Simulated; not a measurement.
# Si2GeC3: one candidate of a structure search, part 3 of 4

Where does this trial cell of Si2GeC3 go when cell and atoms are let free?

DFT PBE, scalar-relativistic, plane waves, PAW. Earlier steps stand in the parts before.

## (4) Coarse relaxation, continued

The end of the coarse run is made exact in the group found at a tolerance of 0.06 Å and reduced to its primitive cell.

input.yaml

```yaml
crystal:
  lattice:
    - [4.5210435244, 0.0, 0.0]
    - [-2.2605217622, 3.9153385438, 0.0]
    - [0.0, 0.0, 3.8894274767]
  atoms:
    - { symbol: Si, position: [0.3333333333, 0.6666666667, 0.5] }
    - { symbol: Si, position: [0.6666666667, 0.3333333333, 0.5] }
    - { symbol: Ge, position: [0.0, 0.0, 0.5] }
    - { symbol: C, position: [0.3333333333, 0.6666666667, 0.0] }
    - { symbol: C, position: [0.6666666667, 0.3333333333, 0.0] }
    - { symbol: C, position: [0.0, 0.0, 0.0] }
basis:
  ecutwfc: 420
kpoints:
  mp_grid: { grid: [6, 6, 4] }
hamiltonian:
  xc: pbe
scf:
  occupations: { method: gaussian, width: 0.1 }
  lower_state_search: "off"
output:
  forces: true
  stress: true
  eigenvalues: true
relax:
  adjacent_minimum: "off"
  f_tol: 0.04
  max_steps: 70
  cell: { stress_tol: 0.4 }
```

Command:

```console
> dft run input.yaml --threads 1 --pin off --max-ram 2560MiB --backend cpu --events-out ev --progress --plain --runs-dir out
```

What it wrote:

```text
Warning: RAYON_NUM_THREADS=1 ignored (pool sized by the plan → 1); use --threads N
Engine: dft, aarch64-unknown-linux-gnu
Pseudopotentials: kind: paw
Pseudopotential: Si, paw, valence charge 4, recommended cutoff 420 eV (normal), Si.paw
Pseudopotential: Ge, paw, valence charge 14, recommended cutoff 420 eV (normal), Ge.paw
Pseudopotential: C, paw, valence charge 4, recommended cutoff 420 eV (normal), C.paw
Functional definition: PBE
  parameter kappa = 0.804
  parameter beta = 0.06672455060314922
  exchange = pbe_x(kappa = kappa, mu = beta*pi^2/3)
  correlation = pbe_c(beta = beta)
Crystal: 6 atoms, lattice volume = 68.848 Å³
Basis set: ecut = 420 eV, 1315 PW (Γ), exchange–correlation on 64×64×54 points (8 copies of the dense FFT grid, shifted against one another)
Bands: 23, of which v1, the nominal top of the filled ones, is band 17 counted from 1 (16 counted from 0)
Symmetry: 24 space group operations
Space group: P6/mmm (ITA 191), of the structure as read, at distance tolerance 4.1e-5 Å
k-points: 21 of 144
Non-local potential: Si, projectors of the file, l = 0: 2, l = 1: 2, l = 2: 2
Non-local potential: Ge, projectors of the file, l = 0: 2, l = 1: 2, l = 2: 3, l = 3: 1
Non-local potential: C, projectors of the file, l = 0: 2, l = 1: 2, l = 2: 1
PAW form: soft (Blöchl's): semilocal exchange-correlation on the pseudo side does not see the compensation charge
PAW one-centre angular grid: Si, 110 points (default); XC on 64 Gauss nodes
PAW one-centre angular grid: Ge, 590 points (default); XC on 64 Gauss nodes
PAW one-centre angular grid: C, 110 points (default); XC on 64 Gauss nodes
Initial density: superposition of atomic densities (neutral atoms: chi_scale 0, normalization atom), corrected by the library's trained network
Initial wavefunctions: pseudopotential atomic-orbital guess
Functional: x = pbe(κ = 0.804, μ = 0.2195149727645171), c = pbe(β = 0.06672455060314922)
SCF iter   1: F=—  HF=-6308.013276 eV  |F-HF|=—  |Δ(HF+E_count)|=         —  Δρ=6.56e-3  dr2=6.80e-2  ethr=1.77e-3  ⟨swp⟩=6.3  Hψ=2416  notcnv=0
preconditioner: auto → Kerker (q_TF=auto, 2.426 Å⁻¹)  [metal: Δε(μ)=0.067 eV  Ē_g=13.942 eV  σ=0.100 eV  W_gap=0.35  n_scr=20 (ndim 8)  ℏωp=26.1 eV  f_vac=0.000  D(μ)=2.28/eV (n_scr^D=20)]
SCF iter   2: F=—  HF=-6308.003630 eV  |F-HF|=—  |Δ(HF+E_count)|=   9.65e-3  Δρ=3.38e-3  dr2=1.81e-2  ethr=2.00e-4  ⟨swp⟩=1.0  Hψ=652  notcnv=0
SCF iter   3: F=—  HF=-6307.999577 eV  |F-HF|=—  |Δ(HF+E_count)|=   4.05e-3  Δρ=8.09e-4  dr2=7.65e-4  ethr=5.31e-5  ⟨swp⟩=2.3  Hψ=642  notcnv=0
SCF iter   4: F=—  HF=-6307.999357 eV  |F-HF|=—  |Δ(HF+E_count)|=   2.19e-4  Δρ=3.55e-4  dr2=1.00e-4  ethr=2.25e-6  ⟨swp⟩=2.4  Hψ=798  notcnv=0
SCF iter   5: F=—  HF=-6307.999265 eV  |F-HF|=—  |Δ(HF+E_count)|=   9.17e-5  Δρ=1.39e-4  dr2=1.06e-5  ethr=2.95e-7  ⟨swp⟩=2.0  Hψ=814  notcnv=0
SCF iter   6: F=—  HF=-6307.999225 eV  |F-HF|=—  |Δ(HF+E_count)|=   4.08e-5  Δρ=2.61e-5  dr2=4.51e-7  ethr=3.11e-8  ⟨swp⟩=2.0  Hψ=810  notcnv=0
SCF iter   7: F=-6307.999225 eV  HF=-6307.999225 eV  |F-HF|=1.06e-8  |Δ(HF+E_count)|=   7.15e-8  Δρ=3.61e-6  dr2=1.07e-8  ethr=2.94e-10  ⟨swp⟩=7.5  Hψ=1894  notcnv=0
SCF 1 converged in 7 iterations: F = -6307.999225 eV  dr2 = 1.07e-8
relax step   1: F+E_penalty+E_count = -6307.99922463 eV  Δ(F+E_penalty+E_count) = +0.000e0 eV  max|allowed force component| = 3.701e-17 eV/Å  Δτ_max = 0.0000 Å  P = -2.521 GPa  Ω = 68.848 Å³  (7 SCF iters, dr2 threshold 1.00e-7 eV, accepted)
Crystal: 6 atoms, lattice volume = 66.699 Å³
Initial density: handed on by an earlier stage of this run
Initial wavefunctions: those handed on with the density
iter 1 solved again at ethr=6.58e-5 eV; its pass at ethr=3.10e-3 eV (dr2=2.24e-2 eV) is discarded
SCF iter   1: F=—  HF=-6308.066202 eV  |F-HF|=—  |Δ(HF+E_count)|=         —  Δρ=3.72e-3  dr2=2.24e-2  ethr=6.58e-5  ⟨swp⟩=1.0  Hψ=2636  notcnv=0
preconditioner: auto → Resta (q_TF=auto, 2.438 Å⁻¹)  ε∞=4.5  [insulator: Δε(μ)=0.172 eV  Ē_g=14.147 eV  σ=0.100 eV  W_gap=0.70  n_scr=20 (ndim 8)  ℏωp=26.5 eV  f_vac=0.000  D(μ)=2.10/eV (n_scr^D=20)  ε∞_Penn≈4.5]
SCF iter   2: F=—  HF=-6308.061503 eV  |F-HF|=—  |Δ(HF+E_count)|=   4.70e-3  Δρ=1.68e-3  dr2=3.93e-3  ethr=6.58e-5  ⟨swp⟩=1.4  Hψ=493  notcnv=0
SCF iter   3: F=—  HF=-6308.060508 eV  |F-HF|=—  |Δ(HF+E_count)|=   9.95e-4  Δρ=3.98e-4  dr2=9.54e-5  ethr=1.15e-5  ⟨swp⟩=2.5  Hψ=649  notcnv=0
SCF iter   4: F=—  HF=-6308.060456 eV  |F-HF|=—  |Δ(HF+E_count)|=   5.21e-5  Δρ=1.14e-4  dr2=5.22e-6  ethr=2.81e-7  ⟨swp⟩=2.0  Hψ=842  notcnv=0
iter 5 did not close the SCF: its close was put off for the readings that it lacked (scf_convergence_deferred on its scf_iter line)
SCF iter   5: F=-6308.060448 eV  HF=-6308.060448 eV  |F-HF|=1.64e-7  |Δ(HF+E_count)|=   8.00e-6  Δρ=3.37e-5  dr2=4.18e-7  ethr=1.53e-8  ⟨swp⟩=2.0  Hψ=834  notcnv=0
SCF iter   6: F=-6308.060448 eV  HF=-6308.060448 eV  |F-HF|=1.03e-9  |Δ(HF+E_count)|=   2.52e-7  Δρ=5.53e-6  dr2=1.50e-8  ethr=1.23e-9  ⟨swp⟩=2.6  Hψ=1817  notcnv=0
SCF 2 converged in 6 iterations: F = -6308.060448 eV  dr2 = 1.50e-8
relax step   2: F+E_penalty+E_count = -6308.06044812 eV  Δ(F+E_penalty+E_count) = -6.122e-2 eV  max|allowed force component| = 1.426e-17 eV/Å  Δτ_max = 0.0000 Å  P = +0.375 GPa  Ω = 66.699 Å³  energy of the carried Pulay correction = +2.880e-3 eV  (6 SCF iters, dr2 threshold 6.00e-7 eV, accepted)
Crystal: 6 atoms, lattice volume = 65.723 Å³
Basis set: ecut = 420 eV, 1291 PW (Γ), exchange–correlation on 64×64×54 points (8 copies of the dense FFT grid, shifted against one another)
iter 1 solved again at ethr=2.39e-5 eV; its pass at ethr=3.10e-3 eV (dr2=8.14e-3 eV) is discarded
SCF iter   1: F=—  HF=-6308.068440 eV  |F-HF|=—  |Δ(HF+E_count)|=         —  Δρ=2.77e-3  dr2=8.16e-3  ethr=2.39e-5  ⟨swp⟩=1.0  Hψ=2655  notcnv=0
preconditioner: auto → Resta (q_TF=auto, 2.444 Å⁻¹)  ε∞=4.5  [insulator: Δε(μ)=0.194 eV  Ē_g=14.226 eV  σ=0.100 eV  W_gap=0.69  n_scr=20 (ndim 8)  ℏωp=26.7 eV  f_vac=0.000  D(μ)=1.76/eV (n_scr^D=8)  ε∞_Penn≈4.5]
SCF iter   2: F=—  HF=-6308.066723 eV  |F-HF|=—  |Δ(HF+E_count)|=   1.72e-3  Δρ=1.24e-3  dr2=1.35e-3  ethr=2.39e-5  ⟨swp⟩=1.6  Hψ=528  notcnv=0
SCF iter   3: F=—  HF=-6308.066367 eV  |F-HF|=—  |Δ(HF+E_count)|=   3.56e-4  Δρ=2.40e-4  dr2=2.94e-5  ethr=3.96e-6  ⟨swp⟩=2.2  Hψ=657  notcnv=0
SCF iter   4: F=—  HF=-6308.066313 eV  |F-HF|=—  |Δ(HF+E_count)|=   5.44e-5  Δρ=6.12e-5  dr2=1.62e-6  ethr=8.64e-8  ⟨swp⟩=2.0  Hψ=820  notcnv=0
iter 5 did not close the SCF: its close was put off for the readings that it lacked (scf_convergence_deferred on its scf_iter line)
SCF iter   5: F=-6308.066310 eV  HF=-6308.066310 eV  |F-HF|=7.88e-9  |Δ(HF+E_count)|=   2.44e-6  Δρ=1.57e-5  dr2=9.77e-8  ethr=4.77e-9  ⟨swp⟩=2.0  Hψ=835  notcnv=0
SCF iter   6: F=-6308.066310 eV  HF=-6308.066310 eV  |F-HF|=1.24e-9  |Δ(HF+E_count)|=   2.60e-8  Δρ=2.90e-6  dr2=3.83e-9  ethr=2.87e-10  ⟨swp⟩=2.3  Hψ=1633  notcnv=0
SCF 3 converged in 6 iterations: F = -6308.066310 eV  dr2 = 3.83e-9
relax step   3: F+E_penalty+E_count = -6308.06631026 eV  Δ(F+E_penalty+E_count) = -5.862e-3 eV  max|allowed force component| = 7.787e-17 eV/Å  Δτ_max = 0.0000 Å  P = +1.090 GPa  Ω = 65.723 Å³  energy of the carried Pulay correction = +4.044e-3 eV  (6 SCF iters, dr2 threshold 6.00e-7 eV, accepted)
Crystal: 6 atoms, lattice volume = 66.459 Å³
iter 1 solved again at ethr=3.24e-6 eV; its pass at ethr=3.10e-3 eV (dr2=1.10e-3 eV) is discarded
SCF iter   1: F=—  HF=-6308.073034 eV  |F-HF|=—  |Δ(HF+E_count)|=         —  Δρ=9.87e-4  dr2=1.17e-3  ethr=3.24e-6  ⟨swp⟩=1.7  Hψ=2643  notcnv=0
preconditioner: auto → Resta (q_TF=auto, 2.440 Å⁻¹)  ε∞=4.5  [insulator: Δε(μ)=0.193 eV  Ē_g=14.148 eV  σ=0.100 eV  W_gap=0.69  n_scr=20 (ndim 8)  ℏωp=26.6 eV  f_vac=0.000  D(μ)=1.78/eV (n_scr^D=8)  ε∞_Penn≈4.5]
SCF iter   2: F=—  HF=-6308.072813 eV  |F-HF|=—  |Δ(HF+E_count)|=   2.21e-4  Δρ=4.83e-4  dr2=2.22e-4  ethr=3.24e-6  ⟨swp⟩=1.4  Hψ=493  notcnv=0
SCF iter   3: F=—  HF=-6308.072716 eV  |F-HF|=—  |Δ(HF+E_count)|=   9.62e-5  Δρ=9.88e-5  dr2=6.38e-6  ethr=6.52e-7  ⟨swp⟩=2.1  Hψ=620  notcnv=0
SCF iter   4: F=—  HF=-6308.072716 eV  |F-HF|=—  |Δ(HF+E_count)|=   6.12e-7  Δρ=2.79e-5  dr2=3.38e-7  ethr=1.88e-8  ⟨swp⟩=2.0  Hψ=817  notcnv=0
iter 5 did not close the SCF: its close was put off for the readings that it lacked (scf_convergence_deferred on its scf_iter line)
SCF iter   5: F=-6308.072715 eV  HF=-6308.072715 eV  |F-HF|=1.31e-9  |Δ(HF+E_count)|=   4.12e-7  Δρ=9.04e-6  dr2=4.19e-8  ethr=9.93e-10  ⟨swp⟩=2.0  Hψ=837  notcnv=0
SCF iter   6: F=-6308.072715 eV  HF=-6308.072715 eV  |F-HF|=1.36e-9  |Δ(HF+E_count)|=   1.03e-8  Δρ=1.83e-6  dr2=2.06e-9  ethr=1.23e-10  ⟨swp⟩=1.9  Hψ=1317  notcnv=0
SCF 4 converged in 6 iterations: F = -6308.072715 eV  dr2 = 2.06e-9
relax step   4: F+E_penalty+E_count = -6308.07271542 eV  Δ(F+E_penalty+E_count) = -6.405e-3 eV  max|allowed force component| = 1.889e-17 eV/Å  Δτ_max = 0.0000 Å  P = -0.033 GPa  Ω = 66.459 Å³  energy of the carried Pulay correction = +3.072e-3 eV  (6 SCF iters, dr2 threshold 6.00e-7 eV, accepted)
Crystal: 6 atoms, lattice volume = 66.401 Å³
iter 1 solved again at ethr=5.99e-8 eV; its pass at ethr=3.10e-3 eV (dr2=2.04e-5 eV) is discarded
SCF iter   1: F=—  HF=-6308.073010 eV  |F-HF|=—  |Δ(HF+E_count)|=         —  Δρ=1.63e-4  dr2=2.44e-5  ethr=5.99e-8  ⟨swp⟩=2.0  Hψ=2569  notcnv=0
preconditioner: auto → Resta (q_TF=auto, 2.440 Å⁻¹)  ε∞=4.5  [insulator: Δε(μ)=0.199 eV  Ē_g=14.157 eV  σ=0.100 eV  W_gap=0.69  n_scr=20 (ndim 8)  ℏωp=26.6 eV  f_vac=0.000  D(μ)=1.74/eV (n_scr^D=8)  ε∞_Penn≈4.5]
SCF iter   2: F=—  HF=-6308.072956 eV  |F-HF|=—  |Δ(HF+E_count)|=   5.38e-5  Δρ=7.43e-5  dr2=4.03e-6  ethr=5.99e-8  ⟨swp⟩=2.2  Hψ=643  notcnv=0
iter 3 did not close the SCF: its close was put off for the readings that it lacked (scf_convergence_deferred on its scf_iter line)
SCF iter   3: F=-6308.072955 eV  HF=-6308.072955 eV  |F-HF|=3.76e-8  |Δ(HF+E_count)|=   1.02e-6  Δρ=1.36e-5  dr2=8.84e-8  ethr=1.19e-8  ⟨swp⟩=2.3  Hψ=652  notcnv=0
iter 4 did not close the SCF: its close was put off for the readings that it lacked (scf_convergence_deferred on its scf_iter line)
SCF iter   4: F=-6308.072955 eV  HF=-6308.072955 eV  |F-HF|=1.46e-8  |Δ(HF+E_count)|=   1.77e-8  Δρ=3.12e-6  dr2=4.43e-9  ethr=2.60e-10  ⟨swp⟩=2.0  Hψ=813  notcnv=0
iter 5 did not close the SCF: its close was put off for the readings that it lacked (scf_convergence_deferred on its scf_iter line)
SCF iter   5: F=-6308.072955 eV  HF=-6308.072955 eV  |F-HF|=1.55e-11  |Δ(HF+E_count)|=   6.16e-9  Δρ=9.20e-7  dr2=3.50e-10  ethr=1.30e-11  ⟨swp⟩=2.0  Hψ=835  notcnv=0
SCF iter   6: F=-6308.072955 eV  HF=-6308.072955 eV  |F-HF|=5.46e-12  |Δ(HF+E_count)|=  6.28e-11  Δρ=1.95e-7  dr2=1.63e-11  ethr=1.03e-12  ⟨swp⟩=1.0  Hψ=1271  notcnv=0
SCF 5 converged in 6 iterations: F = -6308.072955 eV  dr2 = 1.63e-11
relax step   5: F+E_penalty+E_count = -6308.07295521 eV  Δ(F+E_penalty+E_count) = -2.398e-4 eV  max|allowed force component| = 2.698e-17 eV/Å  Δτ_max = 0.0000 Å  P = +0.002 GPa  Ω = 66.401 Å³  energy of the carried Pulay correction = +3.139e-3 eV  (6 SCF iters, dr2 threshold 6.00e-7 eV, accepted)
Basis set: ecut = 420 eV, 1315 PW (Γ), exchange–correlation on 60×60×54 points (8 copies of the dense FFT grid, shifted against one another)
Initial wavefunctions: pseudopotential atomic-orbital guess (no wavefunctions were taken with the density)
iter 1 solved again at ethr=6.24e-7 eV; its pass at ethr=3.10e-3 eV (dr2=2.12e-4 eV) is discarded
SCF iter   1: F=—  HF=-6308.070698 eV  |F-HF|=—  |Δ(HF+E_count)|=         —  Δρ=1.68e-4  dr2=1.28e-6  ethr=6.24e-7  ⟨swp⟩=2.4  Hψ=3422  notcnv=0
SCF iter   2: F=—  HF=-6308.070633 eV  |F-HF|=—  |Δ(HF+E_count)|=   6.51e-5  Δρ=8.65e-5  dr2=3.30e-7  ethr=3.78e-9  ⟨swp⟩=2.0  Hψ=842  notcnv=0
SCF iter   3: F=—  HF=-6308.070642 eV  |F-HF|=—  |Δ(HF+E_count)|=   9.06e-6  Δρ=1.44e-5  dr2=9.84e-9  ethr=9.69e-10  ⟨swp⟩=2.0  Hψ=731  notcnv=0
iter 4 did not close the SCF: its close was put off for the readings that it lacked (scf_convergence_deferred on its scf_iter line)
SCF iter   4: F=-6308.070643 eV  HF=-6308.070643 eV  |F-HF|=2.40e-10  |Δ(HF+E_count)|=   2.24e-7  Δρ=1.68e-6  dr2=6.92e-10  ethr=2.89e-11  ⟨swp⟩=2.0  Hψ=844  notcnv=0
iter 5 did not close the SCF: its close was put off for the readings that it lacked (scf_convergence_deferred on its scf_iter line)
SCF iter   5: F=-6308.070643 eV  HF=-6308.070643 eV  |F-HF|=1.83e-10  |Δ(HF+E_count)|=  4.97e-10  Δρ=4.90e-7  dr2=3.12e-11  ethr=2.04e-12  ⟨swp⟩=2.0  Hψ=829  notcnv=0
SCF iter   6: F=-6308.070643 eV  HF=-6308.070643 eV  |F-HF|=0.00e0  |Δ(HF+E_count)|=  1.92e-10  Δρ=5.44e-8  dr2=5.69e-13  ethr=1.00e-12  ⟨swp⟩=2.0  Hψ=1213  notcnv=0
SCF 6 converged in 6 iterations: F = -6308.070643 eV  dr2 = 5.69e-13
relax step   6: F+E_penalty+E_count = -6308.07064260 eV  Δ(F+E_penalty+E_count) = +2.313e-3 eV  max|allowed force component| = 2.814e-17 eV/Å  Δτ_max = 0.0000 Å  P = -0.054 GPa  Ω = 66.401 Å³  stress off target by 8.87e-2 GPa  SCF on the basis re-selected at this cell (its energy is not comparable with the rows above)  (6 SCF iters)
basis re-selected at this cell: Δ(F+E_penalty+E_count) = +2.313e-3 eV, ΔP = -0.056 GPa vs the last step (what re-selecting the basis moved, of the pressure what is left beyond the Pulay correction that the steps carried, after the strain that the cell walked since its last selection, with what the two solves' SCF thresholds leave and, on support functions, any second-order correction that the steps lacked; it is no measure of the basis error at this ecutwfc). The dense FFT grid was sized anew with the basis: this SCF ran on 30×30×27 points, the steps before it on 32×32×27, so part of this shift can come from that change (see relax.cell in the input reference). This SCF's stress stands 8.87e-2 GPa from its target on what of the cell is left free (relax.cell.stress_tol is 4.00e-1 GPa) and its largest allowed force component is 2.81e-17 eV/Å (relax.f_tol is 4.00e-2 eV/Å): within both
SCF converged after 6 iterations
Free energy (F): -6308.070643 eV
Harris-Foulkes:  -6308.070643 eV  (|F-HF|=0.00e0)
Internal energy: -6308.061954 eV  (E = F + TS)
E sigma→0 (E₀):  -6308.066298 eV
Entropy (-TS):   -0.008688 eV (-1.448 meV/atom)
Fermi energy:    10.412310 eV
--- Per-component energies (eV) ---
  E_band       = -35.086242
  E_kinetic    = 442.077822
  E_local      = -2677.720537  (includes V_loc(G=0)·N_el)
  E_nonlocal   = 553.753694
  E_hartree    = 1157.871988
  E_xc         = -327.447265
  E_vxc        = -333.595657  (∫ρ·V_xc dr)
  E_paw        = -3340.600501  (= ΣΔE_a)
  E_vpaw       = -335.345864  (= ΣTr[D̂ρ^β])
  E_aug_tail   = 0.000324  (compensation charges beyond the density's cutoff)
  E_ewald      = -2115.997479
  E_smearing   = -0.008688  (= −TS)
  E_closure    = 0.000000  (closes the sum)
  Σ components = -6308.070643   (vs F -6308.070643, Δ=0.00e0)
--- Forces (eV/Å), atoms counted from 1 ---
  atom   1  Si    -0.00000000    -0.00000000     0.00000000
  atom   2  Si     0.00000000     0.00000000     0.00000000
  atom   3  Ge     0.00000000    -0.00000000     0.00000000
  atom   4  C     -0.00000000     0.00000000     0.00000000
  atom   5  C     -0.00000000    -0.00000000     0.00000000
  atom   6  C     -0.00000000     0.00000000     0.00000000
  max |Σ_I F_I| component: 9.25e-18 eV/Å
--- Stress (GPa, compression-positive) ---
       -0.088671      -0.000000       0.000000
        0.000000      -0.088671       0.000000
        0.000000       0.000000       0.014987
  P = ⅓ Tr σ = -0.0541 GPa (-0.541 kbar)
--- Band table (eV; the first three rows and the last of 21) ---
  k-point 0: bands = ["-14.0927", "-14.0820", "-14.0820", "-13.9883", "-13.9883", "-5.1330", "1.0468", "1.2506", "3.3929", "3.4360", "5.5649", "5.5649", "5.7744", "5.7744", "7.2206", "7.3472", "11.8313", "11.8313", "12.0184", "12.0184", "12.2089", "12.8463", "14.5111"]
  k-point 1: bands = ["-14.0858", "-14.0818", "-14.0818", "-13.9912", "-13.9912", "-4.5901", "-0.2950", "1.4319", "1.5775", "5.7503", "6.0893", "6.1257", "6.1257", "6.2989", "6.2989", "7.7966", "10.1730", "10.1730", "10.2143", "10.2143", "14.5256", "14.5948", "14.5948"]
  k-point 2: bands = ["-14.0816", "-14.0816", "-14.0790", "-13.9941", "-13.9941", "-2.9749", "-2.9540", "1.8979", "2.0417", "4.5383", "4.9810", "7.5579", "7.5579", "7.8394", "7.8394", "7.8440", "7.8440", "7.9724", "7.9724", "11.1793", "14.6918", "14.6918", "15.6279"]
  k-point 20: bands = ["-14.0798", "-14.0798", "-14.0754", "-13.9955", "-13.9955", "-0.6116", "-0.4062", "-0.4062", "-0.3010", "0.5563", "0.5563", "8.4475", "8.5555", "8.5555", "8.9879", "8.9879", "9.2330", "13.2102", "13.2422", "13.2422", "14.6218", "14.6218", "14.6218"]
--- Relaxed structure (5 steps of the walk, 5 accepted, 1 SCFs on fresh bases) ---
  F+E_penalty+E_count = -6308.07064260 eV   max|allowed force component| = 2.814e-17 eV/Å   (the final SCF, on the basis selected at the relaxed cell)
  cell:  # Å, volume = 66.4010 Å³
    - [4.419701141159391, 0.0, 0.0]
    - [-2.2098505705796954, 3.827573465379105, 0.0]
    - [0.0, 0.0, 3.9251655642416514]
  atoms:
    - { symbol: Si, position: [0.33333333333333337, 0.6666666666666667, 0.49999999999999994] }
    - { symbol: Si, position: [0.6666666666666667, 0.33333333333333337, 0.49999999999999994] }
    - { symbol: Ge, position: [1.0673514481599674e-35, 1.6983565680914925e-35, 0.49999999999999994] }
    - { symbol: C, position: [0.33333333333333337, 0.6666666666666667, 0.0] }
    - { symbol: C, position: [0.6666666666666667, 0.33333333333333337, 0.0] }
    - { symbol: C, position: [4.872153471219677e-34, 8.391439963398631e-35, 0.0] }
```

Wall time 15 s (1 thread of Arm Neoverse V1, shared host); peak memory 0.35 GiB.

Step by step:

| step | energy from step 1 (eV/cell) | largest force component (eV/Å) | pressure (GPa) | volume (Å³) |
| --- | --- | --- | --- | --- |
| 1 | 0.0000 | 0.0000 | -2.52 | 68.85 |
| 2 | -0.0612 | 0.0000 | 0.38 | 66.70 |
| 3 | -0.0671 | 0.0000 | 1.09 | 65.72 |
| 4 | -0.0735 | 0.0000 | -0.03 | 66.46 |
| 5 | -0.0737 | 0.0000 | 0.00 | 66.40 |
| 6 | -0.0714 | 0.0000 | -0.05 | 66.40 |

Step 1 is the start. Step 6 repeats the geometry before it on a plane-wave basis chosen anew for that cell, so its energy need not be comparable with the rows above.

|  | before | after | change |
| --- | --- | --- | --- |
| a (Å) | 4.521 | 4.420 | -2.2 % |
| b (Å) | 4.521 | 4.420 | -2.2 % |
| c (Å) | 3.889 | 3.925 | +0.9 % |
| volume (Å³/atom) | 11.47 | 11.07 | -3.6 % |
| shortest distance (Å) | 1.945 | 1.963 | +0.9 % |
| space group (0.01 Å) | P6/mmm | P6/mmm | same |

Forces and stress were held to the start's 24 operations: a distortion of lower symmetry was not tested.

[end of part 3 of 4]
